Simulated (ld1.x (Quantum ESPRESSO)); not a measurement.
# Au: generating and testing a TM potential, part 2 of 2

Do these settings give a usable potential? It is generated, then checked for transferability, scattering, ghosts and hardness.

ld1.x (Quantum ESPRESSO) 7.5; LDA (PW92), scalar-relativistic. The steps go on from the part before.

## (3) Transferability test

Au.test.in reads:

```
 &input
   title='Au', zed=79., rel=1, dft='PW', iswitch=2,
   config='[Xe] 4f14 5d10 6s0 6p0'
 /
 &test
   file_pseudo='Au.UPF', nconf=10,
   configts(1)='5s2 5p6 5d10 6s0 6p0',
   configts(2)='5s2 5p6 5d10 6s1 6p0',
   configts(3)='5s2 5p6 5d9 6s0 6p0',
   configts(4)='5s2 5p6 5d8 6s0 6p0',
   configts(5)='5s2 5p6 5d9 6s2 6p0',
   configts(6)='5s2 5p6 5d9 6s1 6p0',
   configts(7)='5s1 5p6 5d10 6s1 6p0',
   configts(8)='5s2 5p6 5d7 6s0 6p0',
   configts(9)='5s2 5p6 5d10 6s1 6p0', lsdts(9)=1,
   configts(10)='5s2 5p6 5d9 6s0 6p0', lsdts(10)=1
 /
```

Command:

```console
$ ld1.x < Au.test.in > Au.test.out
```

Au.test.out, the pseudopotential blocks:

```text
     ---------------------- Testing the pseudopotential ----------------------

     Au
     scalar relativistic calculation

     atomic number is 79.00   valence charge is 19.00
     dft =PW   lsd =0 sic =0 latt =0  beta=0.20 tr2=1.0E-14
     mesh =1279 r(mesh) = 100.03820 xmin = -7.00 dx = 0.01250

     n l     nl             e AE (Ry)        e PS (Ry)    De AE-PS (Ry)
     1 0     5S   1( 2.00)       -8.62488       -8.62501        0.00013
     2 1     5P   1( 6.00)       -5.04739       -5.04742        0.00002
     3 2     5D   1(10.00)       -1.14804       -1.14804        0.00000
     2 0     6S   1( 0.00)       -0.99927       -1.01578        0.01651  !
     3 1     6P   1( 0.00)       -0.50587       -0.50966        0.00380

     eps = 3.2E-15  iter = 13

     Etot =  -38002.008095 Ry,  -19001.004048 Ha, -517043.660202 eV
     Etotps =  -272.152905 Ry,    -136.076452 Ha,   -3702.828904 eV

     Ekin =      86.696706 Ry,      43.348353 Ha,    1179.568777 eV
     Encl =    -562.459474 Ry,    -281.229737 Ha,   -7652.650991 eV
     Ehrt =     220.840301 Ry,     110.420151 Ha,    3004.685365 eV
     Ecxc =     -24.594687 Ry,     -12.297343 Ha,    -334.627762 eV
     Epseu=       7.364249 Ry,       3.682124 Ha,     100.195707 eV

     ---------------------- End of pseudopotential test ----------------------

     ---------------------- Testing the pseudopotential ----------------------

     Au
     [...]
     n l     nl             e AE (Ry)        e PS (Ry)    De AE-PS (Ry)
     1 0     5S   1( 2.00)       -7.99500       -7.98849       -0.00651  !
     2 1     5P   1( 6.00)       -4.41437       -4.40825       -0.00612  !
     3 2     5D   1(10.00)       -0.52300       -0.51828       -0.00472
     2 0     6S   1( 1.00)       -0.44708       -0.45759        0.01051  !
     3 1     6P   1( 0.00)       -0.06483       -0.06471       -0.00012

     eps = 6.3E-15  iter = 18

     Etot =  -38002.725966 Ry,  -19001.362983 Ha, -517053.427328 eV
     Etotps =  -272.884470 Ry,    -136.442235 Ha,   -3712.782351 eV
     dEtot_ae =      -0.717871 Ry
     dEtot_ps =      -0.731565 Ry,   Delta E=       0.013694 Ry

     [...]
     ---------------------- End of pseudopotential test ----------------------

     ---------------------- Testing the pseudopotential ----------------------

     Au
     [...]
     n l     nl             e AE (Ry)        e PS (Ry)    De AE-PS (Ry)
     1 0     5S   1( 2.00)       -9.58883       -9.58855       -0.00028
     2 1     5P   1( 6.00)       -5.99869       -5.99840       -0.00029
     3 2     5D   1( 9.00)       -2.03069       -2.03048       -0.00020
     2 0     6S   1( 0.00)       -1.70272       -1.72481        0.02209  !
     3 1     6P   1( 0.00)       -1.08879       -1.09573        0.00694  !

     eps = 6.6E-15  iter = 12

     Etot =  -38000.427725 Ry,  -19000.213863 Ha, -517022.158170 eV
     Etotps =  -270.572386 Ry,    -135.286193 Ha,   -3681.324848 eV
     dEtot_ae =       1.580370 Ry
     dEtot_ps =       1.580519 Ry,   Delta E=      -0.000149 Ry

     [...]
     ---------------------- End of pseudopotential test ----------------------

     ---------------------- Testing the pseudopotential ----------------------

     Au
     [...]
     n l     nl             e AE (Ry)        e PS (Ry)    De AE-PS (Ry)
     1 0     5S   1( 2.00)      -10.66374      -10.66295       -0.00079
     2 1     5P   1( 6.00)       -7.05474       -7.05412       -0.00062
     3 2     5D   1( 8.00)       -3.00765       -3.00710       -0.00055
     2 0     6S   1( 0.00)       -2.47611       -2.50485        0.02874  !
     3 1     6P   1( 0.00)       -1.75178       -1.76279        0.01101  !

     eps = 5.6E-15  iter = 14

     Etot =  -37997.916235 Ry,  -18998.958117 Ha, -516987.987600 eV
     Etotps =  -268.060661 Ry,    -134.030331 Ha,   -3647.151098 eV
     dEtot_ae =       4.091861 Ry
     dEtot_ps =       4.092243 Ry,   Delta E=      -0.000382 Ry

     [...]
     ---------------------- End of pseudopotential test ----------------------

     ---------------------- Testing the pseudopotential ----------------------

     Au
     [...]
     n l     nl             e AE (Ry)        e PS (Ry)    De AE-PS (Ry)
     1 0     5S   1( 2.00)       -8.20603       -8.19115       -0.01488  !
     2 1     5P   1( 6.00)       -4.61367       -4.59993       -0.01375  !
     3 2     5D   1( 9.00)       -0.67313       -0.66276       -0.01037  !
     2 0     6S   1( 2.00)       -0.51123       -0.52066        0.00943  !
     3 1     6P   1( 0.00)       -0.09118       -0.09000       -0.00118

     eps = 2.8E-15  iter = 20

     Etot =  -38002.607774 Ry,  -19001.303887 Ha, -517051.819249 eV
     Etotps =  -272.783916 Ry,    -136.391958 Ha,   -3711.414248 eV
     dEtot_ae =      -0.599679 Ry
     dEtot_ps =      -0.631011 Ry,   Delta E=       0.031332 Ry

     [...]
     ---------------------- End of pseudopotential test ----------------------

     ---------------------- Testing the pseudopotential ----------------------

     Au
     [...]
     n l     nl             e AE (Ry)        e PS (Ry)    De AE-PS (Ry)
     1 0     5S   1( 2.00)       -8.85946       -8.85104       -0.00842  !
     2 1     5P   1( 6.00)       -5.26874       -5.26102       -0.00772  !
     3 2     5D   1( 9.00)       -1.31801       -1.31231       -0.00569  !
     2 0     6S   1( 1.00)       -1.08212       -1.09731        0.01519  !
     3 1     6P   1( 0.00)       -0.55864       -0.56072        0.00207

     eps = 8.5E-15  iter = 24

     Etot =  -38001.816463 Ry,  -19000.908231 Ha, -517041.052908 eV
     Etotps =  -271.980078 Ry,    -135.990039 Ha,   -3700.477483 eV
     dEtot_ae =       0.191633 Ry
     dEtot_ps =       0.172826 Ry,   Delta E=       0.018806 Ry

     [...]
     ---------------------- End of pseudopotential test ----------------------

     ---------------------- Testing the pseudopotential ----------------------

     Au
     [...]
     n l     nl             e AE (Ry)        e PS (Ry)    De AE-PS (Ry)
     1 0     5S   1( 1.00)       -9.05150       -9.04629       -0.00520  !
     2 1     5P   1( 6.00)       -5.42179       -5.41794       -0.00386
     3 2     5D   1(10.00)       -1.39640       -1.38972       -0.00668  !
     2 0     6S   1( 1.00)       -1.09404       -1.11146        0.01742  !
     3 1     6P   1( 0.00)       -0.56140       -0.56410        0.00270

     eps = 4.9E-15  iter = 25

     Etot =  -37994.224060 Ry,  -18997.112030 Ha, -516937.753003 eV
     Etotps =  -264.381878 Ry,    -132.190939 Ha,   -3597.098694 eV
     dEtot_ae =       7.784036 Ry
     dEtot_ps =       7.771027 Ry,   Delta E=       0.013008 Ry

     [...]
     ---------------------- End of pseudopotential test ----------------------

     ---------------------- Testing the pseudopotential ----------------------

     Au
     [...]
     n l     nl             e AE (Ry)        e PS (Ry)    De AE-PS (Ry)
     1 0     5S   1( 2.00)      -11.82965      -11.82828       -0.00137
     2 1     5P   1( 6.00)       -8.19602       -8.19510       -0.00092
     3 2     5D   1( 7.00)       -4.06279       -4.06175       -0.00104
     2 0     6S   1( 0.00)       -3.30815       -3.34482        0.03668  !
     3 1     6P   1( 0.00)       -2.47996       -2.49619        0.01623  !

     eps = 5.6E-15  iter = 12

     Etot =  -37994.388023 Ry,  -18997.194011 Ha, -516939.983832 eV
     Etotps =  -264.532229 Ry,    -132.266115 Ha,   -3599.144334 eV
     dEtot_ae =       7.620073 Ry
     dEtot_ps =       7.620675 Ry,   Delta E=      -0.000603 Ry

     [...]
     ---------------------- End of pseudopotential test ----------------------

     ---------------------- Testing the pseudopotential ----------------------

     Au
     [...]
     n l     nl             e AE (Ry)        e PS (Ry)    De AE-PS (Ry)
     1 0     5S   1( 1.00)       -7.99356       -7.98841       -0.00515  !
     2 1     5P   1( 3.00)       -4.41389       -4.40881       -0.00509  !
     3 2     5D   1( 5.00)       -0.53020       -0.52592       -0.00427
     2 0     6S   1( 1.00)       -0.46581       -0.47633        0.01051  !
     3 1     6P   1( 0.00)       -0.07735       -0.07712       -0.00023
     1 0     5S   2( 1.00)       -7.99211       -7.98432       -0.00779  !
     2 1     5P   2( 3.00)       -4.41064       -4.40355       -0.00709  !
     3 2     5D   2( 5.00)       -0.51153       -0.50642       -0.00511  !
     2 0     6S   2( 0.00)       -0.42301       -0.43367        0.01066  !
     3 1     6P   2( 0.00)       -0.04835       -0.04851        0.00016

     eps = 5.8E-15  iter = 22

     Etot =  -38002.736587 Ry,  -19001.368294 Ha, -517053.571842 eV
     Etotps =  -272.895062 Ry,    -136.447531 Ha,   -3712.926464 eV
     dEtot_ae =      -0.728492 Ry
     dEtot_ps =      -0.742157 Ry,   Delta E=       0.013665 Ry

     [...]
     ---------------------- End of pseudopotential test ----------------------

     ---------------------- Testing the pseudopotential ----------------------

     Au
     [...]
     n l     nl             e AE (Ry)        e PS (Ry)    De AE-PS (Ry)
     1 0     5S   1( 1.00)       -9.60537       -9.61108        0.00570  !
     2 1     5P   1( 3.00)       -6.01837       -6.02213        0.00376
     3 2     5D   1( 5.00)       -2.05150       -2.05316        0.00165
     2 0     6S   1( 0.00)       -1.71519       -1.73783        0.02265  !
     3 1     6P   1( 0.00)       -1.09633       -1.10356        0.00723  !
     1 0     5S   2( 1.00)       -9.57056       -9.56370       -0.00686  !
     2 1     5P   2( 3.00)       -5.97719       -5.97235       -0.00484
     3 2     5D   2( 4.00)       -2.00814       -2.00578       -0.00236
     2 0     6S   2( 0.00)       -1.68918       -1.71063        0.02144  !
     3 1     6P   2( 0.00)       -1.08058       -1.08719        0.00661  !

     eps = 5.4E-15  iter = 11

     Etot =  -38000.438556 Ry,  -19000.219278 Ha, -517022.305531 eV
     Etotps =  -270.584226 Ry,    -135.292113 Ha,   -3681.485949 eV
     dEtot_ae =       1.569539 Ry
     dEtot_ps =       1.568678 Ry,   Delta E=       0.000861 Ry

     [...]
     ---------------------- End of pseudopotential test ----------------------
```

The tests as a table, with energies relative to 5s2 5p6 5d10 6s0 6p0. Spin-polarised rows fill open shells by Hund's rule and count from the unpolarised reference.

| valence configuration | charge | ΔE all-electron (eV) | error AE − PS (meV) |
| --- | --- | --- | --- |
| 5s2 5p6 5d10 6s1 6p0 | 0 | -9.767 | +186 |
| 5s2 5p6 5d9 6s0 6p0 | +2 | 21.502 | -2.0 |
| 5s2 5p6 5d8 6s0 6p0 | +3 | 55.673 | -5.2 |
| 5s2 5p6 5d9 6s2 6p0 | 0 | -8.159 | +426 |
| 5s2 5p6 5d9 6s1 6p0 | +1 | 2.607 | +256 |
| 5s1 5p6 5d10 6s1 6p0 | +1 | 105.907 | +177 |
| 5s2 5p6 5d7 6s0 6p0 | +4 | 103.676 | -8.2 |
| 5s2 5p6 5d10 6s1 6p0 (spin-polarised) | 0 | -9.912 | +186 |
| 5s2 5p6 5d9 6s0 6p0 (spin-polarised) | +2 | 21.355 | +12 |

## (4) Scattering by logarithmic derivatives

Taken from the files of the generation run. The phase is arctan(r·u′/u) with u = r·R, unwrapped, with energies in Ry. A pole is an energy at which the radial function vanishes at the test radius. The pseudo phase is shifted by a multiple of π to meet the all-electron one at the reference energy. Levels narrower than the energy grid can be missing from the poles. The last column is the largest difference on the grid between −1 and +1 Ry.

```tsv
channel	radius (bohr)	reference (Ry)	poles AE	poles PS	window around the reference with phases within 0.05 rad (Ry)	largest difference near zero (rad)
s	1.61	-8.62	-7.93	-7.93	below 0.3	0.091
p	1.61	-5.05	-3.61	-3.62	below 3.2	0.012
d	1.61	-1.15	2.21	2.19	the whole range	0.001
```

Phases (rad) along the scan:

```
E (Ry)    s AE    s PS    d AE    d PS
-11.00   1.241   1.240   1.363   1.362
-10.52   1.186   1.185   1.357   1.356
-10.04   1.079   1.078   1.350   1.350
 -9.56   0.775   0.772   1.343   1.342
 -9.08  -0.498  -0.501   1.335   1.334
 -8.60  -1.329  -1.329   1.325   1.325
 -8.12  -1.530  -1.530   1.315   1.315
 -7.64  -1.615  -1.615   1.304   1.303
 -7.16  -1.663  -1.664   1.290   1.290
 -6.68  -1.697  -1.698   1.275   1.274
 -6.20  -1.723  -1.724   1.256   1.256
 -5.72  -1.745  -1.746   1.234   1.233
 -5.24  -1.765  -1.767   1.206   1.206
 -4.76  -1.784  -1.787   1.172   1.171
 -4.28  -1.804  -1.806   1.126   1.125
 -3.80  -1.824  -1.827   1.062   1.061
 -3.32  -1.846  -1.850   0.970   0.969
 -2.84  -1.869  -1.875   0.824   0.823
 -2.36  -1.896  -1.904   0.574   0.573
 -1.88  -1.927  -1.937   0.137   0.135
 -1.40  -1.964  -1.977  -0.444  -0.445
 -0.92  -2.009  -2.027  -0.892  -0.892
 -0.44  -2.064  -2.091  -1.150  -1.150
  0.04  -2.136  -2.175  -1.301  -1.301
  0.52  -2.232  -2.290  -1.397  -1.398
  1.00  -2.362  -2.454  -1.464  -1.465
  1.48  -2.546  -2.688  -1.514  -1.515
  1.96  -2.802  -3.010  -1.553  -1.555
  2.44  -3.129  -3.381  -1.585  -1.587
  2.92  -3.476  -3.716  -1.613  -1.616
  3.40  -3.773  -3.967  -1.638  -1.641
  3.88  -3.993  -4.142  -1.662  -1.665
  4.36  -4.149  -4.265  -1.684  -1.688
  4.84  -4.261  -4.354  -1.706  -1.712
```

## (5) Plane-wave convergence, by spherical Bessel functions

This step uses the generator's waves and projectors in a separate script. Basis: spherical Bessel functions vanishing at 20 bohr, q² up to the cutoff; potential fixed at the reference.

All-electron valence levels (Ry): 5p -5.0474, 6p -0.5059, 5d -1.1480, 5s -8.6249, 6s -0.9993. The lowest levels of each channel (Ry) by cutoff; the last column sums, over occupied levels, occupation times the distance from the level at 400 Ry. A positive value at high cutoff is not a bound level.

```
cutoff (Ry)     p #1     p #2     d #1     s #1     s #2     f #1  Σ f·Δε (mRy)
          8  -3.5354  -0.3792  -0.4607  -7.0185  -0.8199  -0.0471       19158.2
         21  -4.9558  -0.4984  -1.0192  -7.5232  -0.8702  -0.0472        4042.0
         45  -5.0230  -0.5057  -1.1474  -8.4980  -0.9948  -0.0472         407.4
         90  -5.0460  -0.5096  -1.1481  -8.5795  -1.0098  -0.0472          99.9
        140  -5.0474  -0.5097  -1.1481  -8.6214  -1.0154  -0.0472           7.5
        160  -5.0474  -0.5097  -1.1481  -8.6215  -1.0155  -0.0472           7.2
        230  -5.0474  -0.5097  -1.1481  -8.6247  -1.0157  -0.0472           0.8
        300  -5.0474  -0.5097  -1.1481  -8.6249  -1.0158  -0.0472           0.2
        400  -5.0474  -0.5097  -1.1481  -8.6250  -1.0158  -0.0472           0.0
```

The sum stays within 10 mRy from 140 Ry and within 1 mRy from 230 Ry. The sum leaves out empty levels, which can need more. Ghost test: no level below the all-electron spectrum of its channel (p, d, s, f tested).

## (6) Results

The summary covers parts 1 to 2.

| quantity | value |
| --- | --- |
| cutoffs for 10 and 1 mRy, occupied levels | 140 Ry and 230 Ry |
| bound ghosts | none found |
| largest test error (AE − PS), unpolarised tests | +426 meV, for 5s2 5p6 5d9 6s2 6p0 |
| largest phase difference near zero energy, channels read | 0.091 rad |

What this shows: The worst unpolarised test, 5s2 5p6 5d9 6s2 6p0, is off by 426 meV on 8.2 eV; by total energies transferability rates as poor. By its cutoff, 140 Ry for the looser tolerance, it is very hard. The slowest occupied level is 5s: taken alone it needs 230 Ry to come within 1 mRy, against 100 Ry for 5p. It is free of bound ghosts as far as tested. Near zero energy the largest phase difference among the channels read is 0.09 rad, in the s channel. All of this concerns the isolated atom, not yet a solid.

Cost: the calculation behind this took 2.7 s of wall time on one thread (processor not recorded).
